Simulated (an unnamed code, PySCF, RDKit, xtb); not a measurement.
# C2H11NO2Si2: ranking a sample of isomers, part 3 of 4

A sample of isomers of C2H11NO2Si2 is drawn. Aim: find which of them has the lowest free energy at 298.15 K, then its properties. The sample is small against all isomers, and the most stable one of this formula need not be in it.

xtb, the unnamed code and PySCF; isolated molecules. The steps go on from the part before.

### Step 6. After refinement

```csv
label,spin,r2SCAN-D4/def2-SVP (kcal/mol),"PBE0-D3(BJ)/def2-SVP, relaxed (kcal/mol)",time
c608b,singlet,0.0,0.0,2.3 min
c583a,singlet,0.9,0.7,1.9 min
c193a,singlet,4.6,4.3,93 s
```

c608b: Some bond lengths: C1–C2 1.513 Å, C2–O4 1.410 Å, N3–Si6 1.709 Å, O4–Si6 1.653 Å, O5–Si6 1.665 Å, O5–Si7 1.661 Å, C1–H8 1.101 Å, C1–H9 1.100 Å, C1–H10 1.101 Å, C2–H11 1.105 Å, C2–H12 1.104 Å, Si6–H13 1.484 Å, N3–H14 1.013 Å, N3–H15 1.011 Å, Si7–H16 1.496 Å, Si7–H17 1.494 Å. Some angles: C1–C2–O4 110.8°, C2–O4–Si6 125.8°, N3–Si6–O4 106.6°, N3–Si6–O5 112.5°, O4–Si6–O5 107.4°, Si6–O5–Si7 133.8°, C1–C2–H11 109.8°, C1–C2–H12 110.2°, O4–C2–H11 111.0°, O4–C2–H12 107.8°.

c583a: Some bond lengths: C1–C2 1.511 Å, C2–O4 1.410 Å, O4–Si6 1.659 Å, O5–Si6 1.652 Å, N3–Si7 1.717 Å, O5–Si7 1.670 Å, C1–H8 1.100 Å, C1–H9 1.101 Å, C1–H10 1.100 Å, C2–H11 1.106 Å, C2–H12 1.107 Å, Si6–H13 1.490 Å, Si6–H14 1.486 Å, Si7–H15 1.491 Å, Si7–H16 1.486 Å, N3–H17 1.013 Å. Some angles: C1–C2–O4 109.6°, C2–O4–Si6 124.0°, O4–Si6–O5 110.6°, Si6–O5–Si7 140.6°, N3–Si7–O5 115.5°, C1–C2–H11 110.3°, C1–C2–H12 109.6°, O4–C2–H11 109.5°, O4–C2–H12 110.8°, C2–C1–H8 110.0°.

c193a: Some bond lengths: C1–N3 1.441 Å, C2–N3 1.442 Å, N3–Si6 1.720 Å, O4–Si6 1.658 Å, O5–Si6 1.656 Å, O5–Si7 1.658 Å, C1–H8 1.108 Å, C1–H9 1.107 Å, C1–H10 1.098 Å, C2–H11 1.108 Å, C2–H12 1.100 Å, C2–H13 1.107 Å, Si6–H14 1.486 Å, O4–H15 0.963 Å, Si7–H16 1.493 Å, Si7–H17 1.495 Å. Some angles: C1–N3–C2 114.7°, C1–N3–Si6 123.8°, C2–N3–Si6 120.3°, N3–Si6–O4 109.7°, N3–Si6–O5 105.3°, O4–Si6–O5 113.2°, Si6–O5–Si7 143.1°, N3–C1–H8 112.4°, N3–C1–H9 111.0°, N3–C1–H10 110.3°.

### Step 7. Harmonic analysis of the finalists

The lowest few in one piece go on as finalists. In this search the thermal terms come from GFN2-xTB at its own nearest minimum. The first, c608b:

start.xyz

```xyz
18
c608b
C      1.311005     1.089234     1.005753
C      0.138691     0.583755     1.817343
N     -1.799372    -1.681079    -0.845409
O     -0.461349    -0.528270     1.190662
O     -2.181706     1.011986    -0.157906
Si    -1.919814    -0.530438     0.411841
Si    -2.105785     1.709088    -1.663908
H      1.819937     1.916067     1.524764
H      2.040033     0.282016     0.838974
H      0.974212     1.454629     0.023381
H     -0.592845     1.398675     1.964679
H      0.477038     0.265007     2.818242
H     -3.068954    -0.839398     1.299077
H     -0.895713    -2.010142    -1.162245
H     -2.552575    -2.312199    -1.084532
H     -0.776047     1.466739    -2.304056
H     -3.174891     1.175031    -2.559869
H     -2.297645     3.177733    -1.496159
```

On the command line:

```
$ xtb start.xyz --gfn 2 --ohess tight
```

What it wrote (excerpt; [...] marks lines left out):

```text
[...]
         ::                     SUMMARY                     ::
         :::::::::::::::::::::::::::::::::::::::::::::::::::::
         :: total energy             -24.584805536821 Eh    ::
         :: gradient norm              0.000195268795 Eh/a0 ::
         :: HOMO-LUMO gap              5.702403134724 eV    ::
         ::.................................................::
         :: SCC energy               -24.826886372356 Eh    ::
         :: -> isotropic ES            0.082658542314 Eh    ::
         :: -> anisotropic ES          0.003592653732 Eh    ::
         :: -> anisotropic XC          0.001103265365 Eh    ::
         :: -> dispersion             -0.013163431373 Eh    ::
         :: repulsion energy           0.242080835535 Eh    ::
         :: add. restraining           0.000000000000 Eh    ::
         :: total charge               0.000000000000 e     ::
         :::::::::::::::::::::::::::::::::::::::::::::::::::::
[...]
          | TOTAL ENERGY              -24.584805536835 Eh   |
          | TOTAL ENTHALPY            -24.439734730831 Eh   |
          | TOTAL FREE ENERGY         -24.490873754754 Eh   |
          | GRADIENT NORM               0.000195045245 Eh/α |
[...]
```

### Step 8. Thermal terms of the finalists

As xtb prints them, at 298.15 K, with its own treatment of low modes:

```
label                 SMILES     spin  lowest mode (cm⁻¹)  zero-point (kcal/mol)  G − E (kcal/mol)
c608b    CCO[Si@H](N)O[SiH3]  singlet                  33                   82.9              58.9
c583a      CCO[SiH2]O[SiH2]N  singlet                  23                   82.9              58.9
c193a  CN(C)[Si@H](O)O[SiH3]  singlet                 25i                   82.5              59.6
```

c193a keeps an imaginary mode, a small one that points to a nearly free motion; the harmonic terms are rough for it.

### Step 9. Last filter: a higher level

Single points at CCSD(T)/def2-SVP + MP2/def2-TZVPP - MP2/def2-SVP on the refined geometries decide the order.

c608b, CCSD(T)/def2-SVP:

input.yaml

```yaml
crystal:
  periodic: [false, false, false]
  atoms:
    - {symbol: C, position_ang: [1.311005, 1.089234, 1.005753]}
    - {symbol: C, position_ang: [0.138691, 0.583755, 1.817343]}
    - {symbol: "N", position_ang: [-1.799372, -1.681079, -0.845409]}
    - {symbol: O, position_ang: [-0.461349, -0.528270, 1.190662]}
    - {symbol: O, position_ang: [-2.181706, 1.011986, -0.157906]}
    - {symbol: Si, position_ang: [-1.919814, -0.530438, 0.411841]}
    - {symbol: Si, position_ang: [-2.105785, 1.709088, -1.663908]}
    - {symbol: H, position_ang: [1.819937, 1.916067, 1.524764]}
    - {symbol: H, position_ang: [2.040033, 0.282016, 0.838974]}
    - {symbol: H, position_ang: [0.974212, 1.454629, 0.023381]}
    - {symbol: H, position_ang: [-0.592845, 1.398675, 1.964679]}
    - {symbol: H, position_ang: [0.477038, 0.265007, 2.818242]}
    - {symbol: H, position_ang: [-3.068954, -0.839398, 1.299077]}
    - {symbol: H, position_ang: [-0.895713, -2.010142, -1.162245]}
    - {symbol: H, position_ang: [-2.552575, -2.312199, -1.084532]}
    - {symbol: H, position_ang: [-0.776047, 1.466739, -2.304056]}
    - {symbol: H, position_ang: [-3.174891, 1.175031, -2.559869]}
    - {symbol: H, position_ang: [-2.297645, 3.177733, -1.496159]}
basis:
  gaussian:
    orbitals: def2-SVP
correlation:
  method: ccsd_t
  frozen_orbitals: {O: 1, H: 0, C: 1, "N": 1, Si: 5}
```

On the command line:

```
$ dft run input.yaml --threads 4 --pin off --max-ram 7830MiB --events-out events.jsonl --progress --plain --runs-dir runs
```

What it wrote (excerpt; [...] marks lines left out):

```text
Warning: RAYON_NUM_THREADS=4 ignored (pool sized by the plan → 4); use --threads N
Functional definition: HF
  name "HF"
[...]
1592 factors; integrals over basis functions are off by at most 1.2e-3 eV
[...]
mean field -23509.18215048 eV, -863.9465089343 hartree, gradient 2.4e-6 eV, S^2 0.000000; 0 other end points of the search recorded, 0 dependent functions left out
15 core orbitals not correlated: weight in the atoms' cores, before any rotation towards them, 1.000 or more for the frozen orbitals, at most 0.000 for the correlated occupied ones
reference -23509.18215048 eV, -863.9465089343 hartree; 22, 22 occupied and 124, 124 virtual orbitals, 1592 factors
second order -27.65899327 eV of doubles, -0.00000000 eV of singles
cycle   1  -28.80647689 eV  change    -1.1e0 eV  update   1.2e-1
[...]
cycle   9  -29.72914434 eV  change   -2.4e-6 eV  update   1.6e-5
perturbative correction -0.73974294 eV, -0.0271850517 hartree
Total energy: -23539.65103777 eV, -865.0662198895 hartree
```

Wall time 51 s (4 threads of Arm Neoverse V1, shared host); peak memory 1.6 GiB.

### Step 10. c608b at MP2/def2-TZVPP

input.yaml: that of step 9 with these lines changed.

```diff
@@ -22,6 +22,4 @@
 basis:
-  gaussian:
-    orbitals: def2-SVP
-correlation:
-  method: ccsd_t
-  frozen_orbitals: {O: 1, H: 0, C: 1, "N": 1, Si: 5}
+  gaussian: {orbitals: def2-TZVPP}
+total_charge: 0
+correlation: {method: mp2, frozen_orbitals: {O: 1, H: 0, C: 1, "N": 1, Si: 5}}
```

On the command line:

```
$ dft run input.yaml --threads 4 --pin off --max-ram 7830MiB --events-out events.jsonl --progress --plain --runs-dir runs
```

What it wrote (excerpt; [...] marks lines left out):

```text
Warning: RAYON_NUM_THREADS=4 ignored (pool sized by the plan → 4); use --threads N
[... 2 set-up lines as earlier in the session ...]
[...]
2292 factors; integrals over basis functions are off by at most 9.3e-4 eV
[...]
mean field -23524.53858460 eV, -864.5108474791 hartree, gradient 5.5e-6 eV, S^2 0.000000; 0 other end points of the search recorded, 0 dependent functions left out
15 core orbitals not correlated: weight in the atoms' cores, before any rotation towards them, 1.000 or more for the frozen orbitals, at most 0.000 for the correlated occupied ones
reference -23524.53858460 eV, -864.5108474791 hartree; 22, 22 occupied and 356, 356 virtual orbitals, 2292 factors
second order -34.82883151 eV of doubles, -0.00000000 eV of singles
Total energy: -23559.36741611 eV, -865.7907834293 hartree
```

Run time: 12 s. Hardware: 4 threads of Arm Neoverse V1, shared host; peak memory 1.6 GiB.

### Step 11. c583a at CCSD(T)/def2-SVP

input.yaml

```yaml
crystal:
  periodic: [false, false, false]
  atoms:
    - symbol: C
      position_ang: [-0.751900, -0.724379, 1.737097]
    - symbol: C
      position_ang: [-0.457297, 0.736022, 1.986889]
    - symbol: "N"
      position_ang: [-0.099222, 0.685361, -1.851763]
    - symbol: O
      position_ang: [0.923849, 0.972820, 1.833402]
    - symbol: O
      position_ang: [1.000772, 2.764276, -0.215645]
    - symbol: Si
      position_ang: [1.565527, 2.404574, 1.294929]
    - symbol: Si
      position_ang: [0.877459, 2.093292, -1.740035]
    - symbol: H
      position_ang: [-0.491239, -0.988983, 0.701614]
    - symbol: H
      position_ang: [-1.818479, -0.943815, 1.896955]
    - symbol: H
      position_ang: [-0.158174, -1.357720, 2.412613]
    - symbol: H
      position_ang: [-0.769093, 1.020896, 3.009015]
    - symbol: H
      position_ang: [-1.043814, 1.358223, 1.284460]
    - symbol: H
      position_ang: [1.169798, 3.537017, 2.178625]
    - symbol: H
      position_ang: [3.035822, 2.188525, 1.285831]
    - symbol: H
      position_ang: [2.245847, 1.706273, -2.187520]
    - symbol: H
      position_ang: [0.267618, 3.149577, -2.588634]
    - symbol: H
      position_ang: [-1.110325, 0.720914, -1.809184]
    - symbol: H
      position_ang: [0.256591, -0.230869, -1.607801]
basis:
  gaussian: {orbitals: def2-SVP}
correlation: {method: ccsd_t, frozen_orbitals: {O: 1, H: 0, C: 1, "N": 1, Si: 5}}
```

On the command line:

```
$ dft run input.yaml --threads 4 --pin off --max-ram 7830MiB --events-out events.jsonl --progress --plain --runs-dir runs
```

What it wrote (excerpt; [...] marks lines left out):

```text
Warning: RAYON_NUM_THREADS=4 ignored (pool sized by the plan → 4); use --threads N
[... 2 set-up lines as earlier in the session ...]
[...]
1592 factors; integrals over basis functions are off by at most 1.2e-3 eV
[...]
mean field -23509.14184575 eV, -863.9450277627 hartree, gradient 2.8e-6 eV, S^2 0.000000; 0 other end points of the search recorded, 0 dependent functions left out
15 core orbitals not correlated: weight in the atoms' cores, before any rotation towards them, 1.000 or more for the frozen orbitals, at most 0.000 for the correlated occupied ones
reference -23509.14184575 eV, -863.9450277627 hartree; 22, 22 occupied and 124, 124 virtual orbitals, 1592 factors
second order -27.68071547 eV of doubles, -0.00000000 eV of singles
cycle   1  -28.81308945 eV  change    -1.1e0 eV  update   1.2e-1
[...]
cycle   9  -29.74036511 eV  change   -5.3e-6 eV  update   1.7e-5
perturbative correction -0.74358500 eV, -0.0273262449 hartree
Total energy: -23539.62579587 eV, -865.0652922667 hartree
```

Wall time 52 s (4 threads of Arm Neoverse V1, shared host); peak memory 1.6 GiB.

### Step 12. The ranking

Energies in kcal/mol from c608b; G adds the thermal terms to the CCSD(T)/def2-SVP + MP2/def2-TZVPP - MP2/def2-SVP energy. The columns left of the relaxed level are at the tight-binding geometries.

| label | SMILES | spin | GFN2-xTB | HF/STO-3G | r2SCAN-D4/def2-SVP | PBE0-D3(BJ)/def2-SVP | HF/def2-SVP | MP2/def2-SVP | CCSD(T)/def2-SVP + MP2/def2-TZVPP - MP2/def2-SVP | G | share at equilibrium | T1 |
| --- | --- | --- | --- | --- | --- | --- | --- | --- | --- | --- | --- | --- |
| c608b | CCO[Si@H](N)O[SiH3] | singlet | 0.0 | 0.0 | 0.0 | 0.0 | 0.0 | 0.0 | 0.0 | 0.0 | 73.9 % | 0.011 |
| c583a | CCO[SiH2]O[SiH2]N | singlet | -1.5 | 2.4 | 0.9 | 0.7 | 0.9 | 0.4 | 0.6 | 0.6 | 26.1 % | 0.011 |
| c193a | CN(C)[Si@H](O)O[SiH3] | singlet | -5.0 | 5.1 | 4.6 | 4.3 | 6.0 | 3.9 | 5.0 | 5.7 | < 0.1 % | 0.011 |

Lowest found: c608b, `CCO[Si@H](N)O[SiH3]`, a singlet. Some bond lengths: C1–C2 1.513 Å, C2–O4 1.410 Å, N3–Si6 1.709 Å, O4–Si6 1.653 Å, O5–Si6 1.665 Å, O5–Si7 1.661 Å, C1–H8 1.101 Å, C1–H9 1.100 Å, C1–H10 1.101 Å, C2–H11 1.105 Å, C2–H12 1.104 Å, Si6–H13 1.484 Å, N3–H14 1.013 Å, N3–H15 1.011 Å, Si7–H16 1.496 Å, Si7–H17 1.494 Å. Some angles: C1–C2–O4 110.8°, C2–O4–Si6 125.8°, N3–Si6–O4 106.6°, N3–Si6–O5 112.5°, O4–Si6–O5 107.4°, Si6–O5–Si7 133.8°, C1–C2–H11 109.8°, C1–C2–H12 110.2°, O4–C2–H11 111.0°, O4–C2–H12 107.8°.

```xyz
18

C     1.3110    1.0892    1.0058
C     0.1387    0.5838    1.8173
N    -1.7994   -1.6811   -0.8454
O    -0.4613   -0.5283    1.1907
O    -2.1817    1.0120   -0.1579
Si   -1.9198   -0.5304    0.4118
Si   -2.1058    1.7091   -1.6639
H     1.8199    1.9161    1.5248
H     2.0400    0.2820    0.8390
H     0.9742    1.4546    0.0234
H    -0.5928    1.3987    1.9647
H     0.4770    0.2650    2.8182
H    -3.0690   -0.8394    1.2991
H    -0.8957   -2.0101   -1.1622
H    -2.5526   -2.3122   -1.0845
H    -0.7760    1.4667   -2.3041
H    -3.1749    1.1750   -2.5599
H    -2.2976    3.1777   -1.4962
```

### Step 13. Density, orbitals and dipole (PBE0/def2-SVPD)

input.yaml

```yaml
crystal:
  periodic: [false, false, false]
  atoms:
    - {symbol: C, position_ang: [1.311005, 1.089234, 1.005753]}
    - {symbol: C, position_ang: [0.138691, 0.583755, 1.817343]}
    - {symbol: N, position_ang: [-1.799372, -1.681079, -0.845409]}
    - {symbol: O, position_ang: [-0.461349, -0.528270, 1.190662]}
    - {symbol: O, position_ang: [-2.181706, 1.011986, -0.157906]}
    - {symbol: Si, position_ang: [-1.919814, -0.530438, 0.411841]}
    - {symbol: Si, position_ang: [-2.105785, 1.709088, -1.663908]}
    - {symbol: H, position_ang: [1.819937, 1.916067, 1.524764]}
    - {symbol: H, position_ang: [2.040033, 0.282016, 0.838974]}
    - {symbol: H, position_ang: [0.974212, 1.454629, 0.023381]}
    - {symbol: H, position_ang: [-0.592845, 1.398675, 1.964679]}
    - {symbol: H, position_ang: [0.477038, 0.265007, 2.818242]}
    - {symbol: H, position_ang: [-3.068954, -0.839398, 1.299077]}
    - {symbol: H, position_ang: [-0.895713, -2.010142, -1.162245]}
    - {symbol: H, position_ang: [-2.552575, -2.312199, -1.084532]}
    - {symbol: H, position_ang: [-0.776047, 1.466739, -2.304056]}
    - {symbol: H, position_ang: [-3.174891, 1.175031, -2.559869]}
    - {symbol: H, position_ang: [-2.297645, 3.177733, -1.496159]}
basis:
  gaussian:
    orbitals: def2-SVPD
hamiltonian:
  xc: pbe0
output: {forces: true, orbitals: {seedname: orbitals}}
```

On the command line:

```
$ dft run input.yaml --threads 4 --pin off --max-ram 7830MiB --events-out events.jsonl --progress --plain --runs-dir runs
```

What it wrote (excerpt; [...] marks lines left out):

```text
Warning: RAYON_NUM_THREADS=4 ignored (pool sized by the plan → 4); use --threads N
[... 2 set-up lines as earlier in the session ...]
[...]
2077 factors; their error is unknown
[...]
mean field -23571.15169784 eV, -866.2238477952 hartree, gradient 6.3e-5 eV, S^2 0.000000; 0 other end points of the search recorded, 0 dependent functions left out
[...]
reference -23571.15174306 eV, -866.2238494570 hartree; 37, 37 occupied and 205, 205 virtual orbitals, 2077 factors
[...]
Atom 13 at    -0.895713    -2.010142    -1.162245 Å, force    -0.094307     0.012510    -0.003742 eV/Å
Atom 14 at    -2.552575    -2.312199    -1.084532 Å, force     0.072459     0.065580    -0.005105 eV/Å
Atom 15 at    -0.776047     1.466739    -2.304056 Å, force    -0.013025    -0.018720     0.027118 eV/Å
Atom 16 at    -3.174891     1.175031    -2.559869 Å, force     0.007219    -0.012498     0.029647 eV/Å
Atom 17 at    -2.297645     3.177733    -1.496159 Å, force    -0.003169    -0.003851     0.032122 eV/Å
Dipole moment:     0.073607    -0.139080    -0.092501 e Å
```

Wall time 9 s (4 threads of Arm Neoverse V1, shared host); peak memory 0.95 GiB.

[end of part 3 of 4]
